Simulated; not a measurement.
**SnTe (SMILES [Sn][Te]): levels of theory compared**

Wanted: a comparison of 6 runs (CAM-B3LYP/STO-3G, PBE/STO-3G, UB3LYP/STO-3G, UPBE0/STO-3G, r2SCAN/STO-3G, r2SCAN0/STO-3G) of SnTe. 

The results are computed with an electronic-structure code.

48 further runs of the same task are left out: 11 that didn't finish, 37 set aside as unsound or not needed.

## 1. The system as given

SnTe has 2 atoms, charge 0, and is taken as a singlet. As SMILES, `[Sn][Te]`. The Te2–Sn1 distance was set to 5.074 Å, away from the relaxed value.

## 2. A single-point energy at CAM-B3LYP/STO-3G (run 1)

The input, run.yaml:

```yaml
crystal:
  periodic: [false, false, false]
  atoms:
    - {symbol: Sn, position_ang: [0.000000, 0.000000, -2.536730]}
    - {symbol: Te, position_ang: [0.000000, 0.000000, 2.536770]}
basis:
  gaussian:
    orbitals: STO-3G
hamiltonian:
  xc: {name: CAM-B3LYP}
accuracy: high
```

On the command line:

```bash
$ dft run run.yaml --threads 1 --pin off --max-ram 2610MiB --events-out events.jsonl --progress --plain --runs-dir runs
```

What it wrote:

```text
Warning: RAYON_NUM_THREADS=1 ignored (pool sized by the plan → 1); use --threads N
Functional definition: CAM-B3LYP
  name "CAM-B3LYP"
  parameter alpha = 0.19
  parameter beta = 0.46
  parameter omega = 0.33/bohr
  parameter ac = 0.81
  exchange = (1 - alpha - beta)*b88_x + beta*b88_x_sr(omega) + alpha*exact_x + beta*exact_x_lr(omega)
  correlation = (1 - ac)*vwn5_c + ac*lyp_c
762 factors; integrals over basis functions are off by at most 4.8e-9 eV
164 factors; integrals over basis functions are off by at most 1.4e-9 eV
mean field evaluation 1: about -340525.5035 eV, gradient 5.3e0 eV
mean field evaluation 2: about -340424.6818 eV, gradient 1.5e1 eV
mean field evaluation 4: about -340426.8063 eV, gradient 2.5e1 eV
mean field evaluation 8: about -340541.4663 eV, gradient 2.1e0 eV
mean field evaluation 16: about -340541.5875 eV, gradient 3.3e-9 eV
mean field -340541.58746423 eV, -12514.6725119321 hartree, gradient 3.2e-9 eV, S^2 0.000000; 2 other end points of the search recorded, 0 dependent functions left out
reference -340541.58748121 eV, -12514.6725125558 hartree; 51, 51 occupied and 3, 3 virtual orbitals, 762 factors
Total energy: -340541.58748121 eV, -12514.6725125558 hartree
```

Wall time 1.7 s (1 thread of AMD EPYC 9R45 (Zen 5), shared host); peak memory 0.2 GiB.

## 3. The energy at PBE/STO-3G (run 2)

Changes to run.yaml since step 2:

```diff
@@ -9,3 +9,3 @@
 hamiltonian:
-  xc: {name: CAM-B3LYP}
+  xc: {name: PBE}
 accuracy: high
```

On the command line:

```bash
$ dft run run.yaml --threads 1 --pin off --max-ram 2610MiB --events-out events.jsonl --progress --plain --runs-dir runs
```

What it wrote:

```text
Warning: RAYON_NUM_THREADS=1 ignored (pool sized by the plan → 1); use --threads N
Functional definition: PBE
  name "PBE"
  parameter kappa = 0.804
  parameter beta = 0.06672455060314922
  exchange = pbe_x(kappa = kappa, mu = beta*pi^2/3)
  correlation = pbe_c(beta = beta)
762 factors; integrals over basis functions are off by at most 4.8e-9 eV
mean field evaluation 1: about -340480.7892 eV, gradient 6.0e0 eV
mean field evaluation 2: about -340379.7368 eV, gradient 1.6e1 eV
mean field evaluation 4: about -340480.5293 eV, gradient 7.4e0 eV
mean field evaluation 8: about -340498.6521 eV, gradient 4.7e0 eV
mean field evaluation 16: about -340498.7979 eV, gradient 7.5e-7 eV
mean field evaluation 32: about -340497.8579 eV, gradient 1.5e1 eV
mean field evaluation 64: about -340498.7304 eV, gradient 1.5e-1 eV
mean field evaluation 96: about -340497.3761 eV, gradient 9.2e-1 eV
mean field evaluation 128: about -340498.7965 eV, gradient 8.9e-2 eV
mean field evaluation 160: about -340498.4054 eV, gradient 7.9e-3 eV
mean field evaluation 192: about -340497.0288 eV, gradient 2.2e1 eV
mean field -340498.79788552 eV, -12513.1000239181 hartree, gradient 1.9e-8 eV, S^2 0.000000; 14 other end points of the search recorded, 0 dependent functions left out
reference -340498.79788784 eV, -12513.1000240035 hartree; 51, 51 occupied and 3, 3 virtual orbitals, 762 factors
Total energy: -340498.79788784 eV, -12513.1000240035 hartree
```

Wall time 7.8 s (1 thread of AMD EPYC 9R45 (Zen 5), shared host); peak memory 0.14 GiB.

Runs 3 to 4 aren't shown in full; the table further down has their settings and results.

## 4. A single-point energy at r2SCAN/STO-3G (run 5)

The input, in.yaml:

```yaml
crystal:
  periodic: [false, false, false]
  atoms:
    - {symbol: Sn, position_ang: [0.000000, 0.000000, -2.536730]}
    - {symbol: Te, position_ang: [0.000000, 0.000000, 2.536770]}
basis:
  gaussian: {orbitals: STO-3G}
accuracy: high
hamiltonian: {xc: r2scan}
```

On the command line:

```bash
$ dft run in.yaml --threads 1 --pin off --max-ram 2610MiB --events-out events.jsonl --progress --plain --runs-dir runs
```

What it wrote:

```text
Warning: RAYON_NUM_THREADS=1 ignored (pool sized by the plan → 1); use --threads N
Functional definition: r2SCAN
  name "r2SCAN"
  parameter k0 = 0.174
  parameter k1 = 0.065
  parameter a1 = 4.9479
  exchange = r2scan_x(k0 = k0, k1 = k1, a1 = a1)
  correlation = r2scan_c
762 factors; integrals over basis functions are off by at most 4.8e-9 eV
mean field evaluation 1: about -340524.6351 eV, gradient 6.0e0 eV
mean field evaluation 2: about -340423.6358 eV, gradient 1.6e1 eV
mean field evaluation 4: about -340524.4419 eV, gradient 6.9e0 eV
mean field evaluation 8: about -340541.8060 eV, gradient 1.5e0 eV
mean field evaluation 16: about -340541.9438 eV, gradient 2.0e-9 eV
mean field evaluation 32: about -340541.9133 eV, gradient 8.6e-2 eV
mean field evaluation 64: about -340541.8465 eV, gradient 3.9e0 eV
mean field evaluation 96: about -340541.7902 eV, gradient 2.0e0 eV
mean field evaluation 128: about -340541.8782 eV, gradient 2.5e-2 eV
mean field -340541.94379812 eV, -12514.6856069608 hartree, gradient 4.3e-9 eV, S^2 0.000000; 10 other end points of the search recorded, 0 dependent functions left out
reference -340541.94379856 eV, -12514.6856069772 hartree; 51, 51 occupied and 3, 3 virtual orbitals, 762 factors
Total energy: -340541.94379856 eV, -12514.6856069772 hartree
```

It took 16 s on 1 thread of AMD EPYC 9R45 (Zen 5), shared host; peak memory 0.18 GiB.

## 5. A single-point energy at r2SCAN0/STO-3G (run 6)

The input, input.yaml:

```yaml
crystal:
  periodic: [false, false, false]
  atoms:
    - {symbol: Sn, position_ang: [0.000000, 0.000000, -2.536730]}
    - {symbol: Te, position_ang: [0.000000, 0.000000, 2.536770]}
basis:
  gaussian:
    orbitals: STO-3G
total_charge: 0
hamiltonian:
  xc: {name: r2SCAN0}
accuracy: high
```

On the command line:

```bash
$ dft run input.yaml --threads 1 --pin off --max-ram 2610MiB --events-out events.jsonl --progress --plain --runs-dir runs
```

What it wrote:

```text
Warning: RAYON_NUM_THREADS=1 ignored (pool sized by the plan → 1); use --threads N
Functional definition: r2SCAN0
  name "r2SCAN0"
  parameter a = 0.25
[... 3 set-up lines as earlier in the session ...]
  exchange = (1 - a)*r2scan_x(k0 = k0, k1 = k1, a1 = a1) + a*exact_x
[... 1 set-up line as earlier in the session ...]
762 factors; integrals over basis functions are off by at most 4.8e-9 eV
mean field evaluation 1: about -340531.2473 eV, gradient 5.5e0 eV
mean field evaluation 2: about -340430.4309 eV, gradient 1.5e1 eV
mean field evaluation 4: about -340531.3629 eV, gradient 6.1e0 eV
mean field evaluation 8: about -340531.3614 eV, gradient 6.1e0 eV
mean field evaluation 16: about -340547.1396 eV, gradient 4.4e-3 eV
mean field evaluation 32: about -340546.1698 eV, gradient 1.7e0 eV
mean field evaluation 64: about -340547.1379 eV, gradient 2.2e-2 eV
mean field evaluation 96: about -340547.1358 eV, gradient 3.4e-2 eV
mean field -340547.13961810 eV, -12514.8765498232 hartree, gradient 5.2e-9 eV, S^2 0.000000; 9 other end points of the search recorded, 0 dependent functions left out
reference -340547.13961845 eV, -12514.8765498363 hartree; 51, 51 occupied and 3, 3 virtual orbitals, 762 factors
Total energy: -340547.13961845 eV, -12514.8765498363 hartree
```

It took 13 s on 1 thread of AMD EPYC 9R45 (Zen 5), shared host; peak memory 0.26 GiB.

## 6. The series

```
run             level    energy (Eh)  wall time
  1  CAM-B3LYP/STO-3G  -12514.672513      1.7 s
  2        PBE/STO-3G  -12513.100024      7.8 s
  3     UB3LYP/STO-3G  -12514.370007       23 s
  4      UPBE0/STO-3G  -12513.824487       16 s
  5     r2SCAN/STO-3G  -12514.685607       16 s
  6    r2SCAN0/STO-3G  -12514.876550       13 s
```

## 7. What came out

| quantity | value |
| --- | --- |
| run 6: total energy | -12514.87655 Eh |

Totals of different functionals can't be ranked against each other. In runs 1, 2, 3, 4, 5, 6 the basis is minimal, so the values are rough. In runs 1, 2, 5, 6 a closed-shell determinant meets a far-stretched bond, which it describes badly. In runs 1, 2, 3, 4, 5, 6 relativity is left out where basis or elements ask for it. Spin contamination of the reference: run 4 ⟨S²⟩ = 1.85, run 3 ⟨S²⟩ = 1.81. Where it is this large, the reference is a mixture of spin states, and values that rest on it are in doubt. All runs together took 76 s, the longest 23 s.
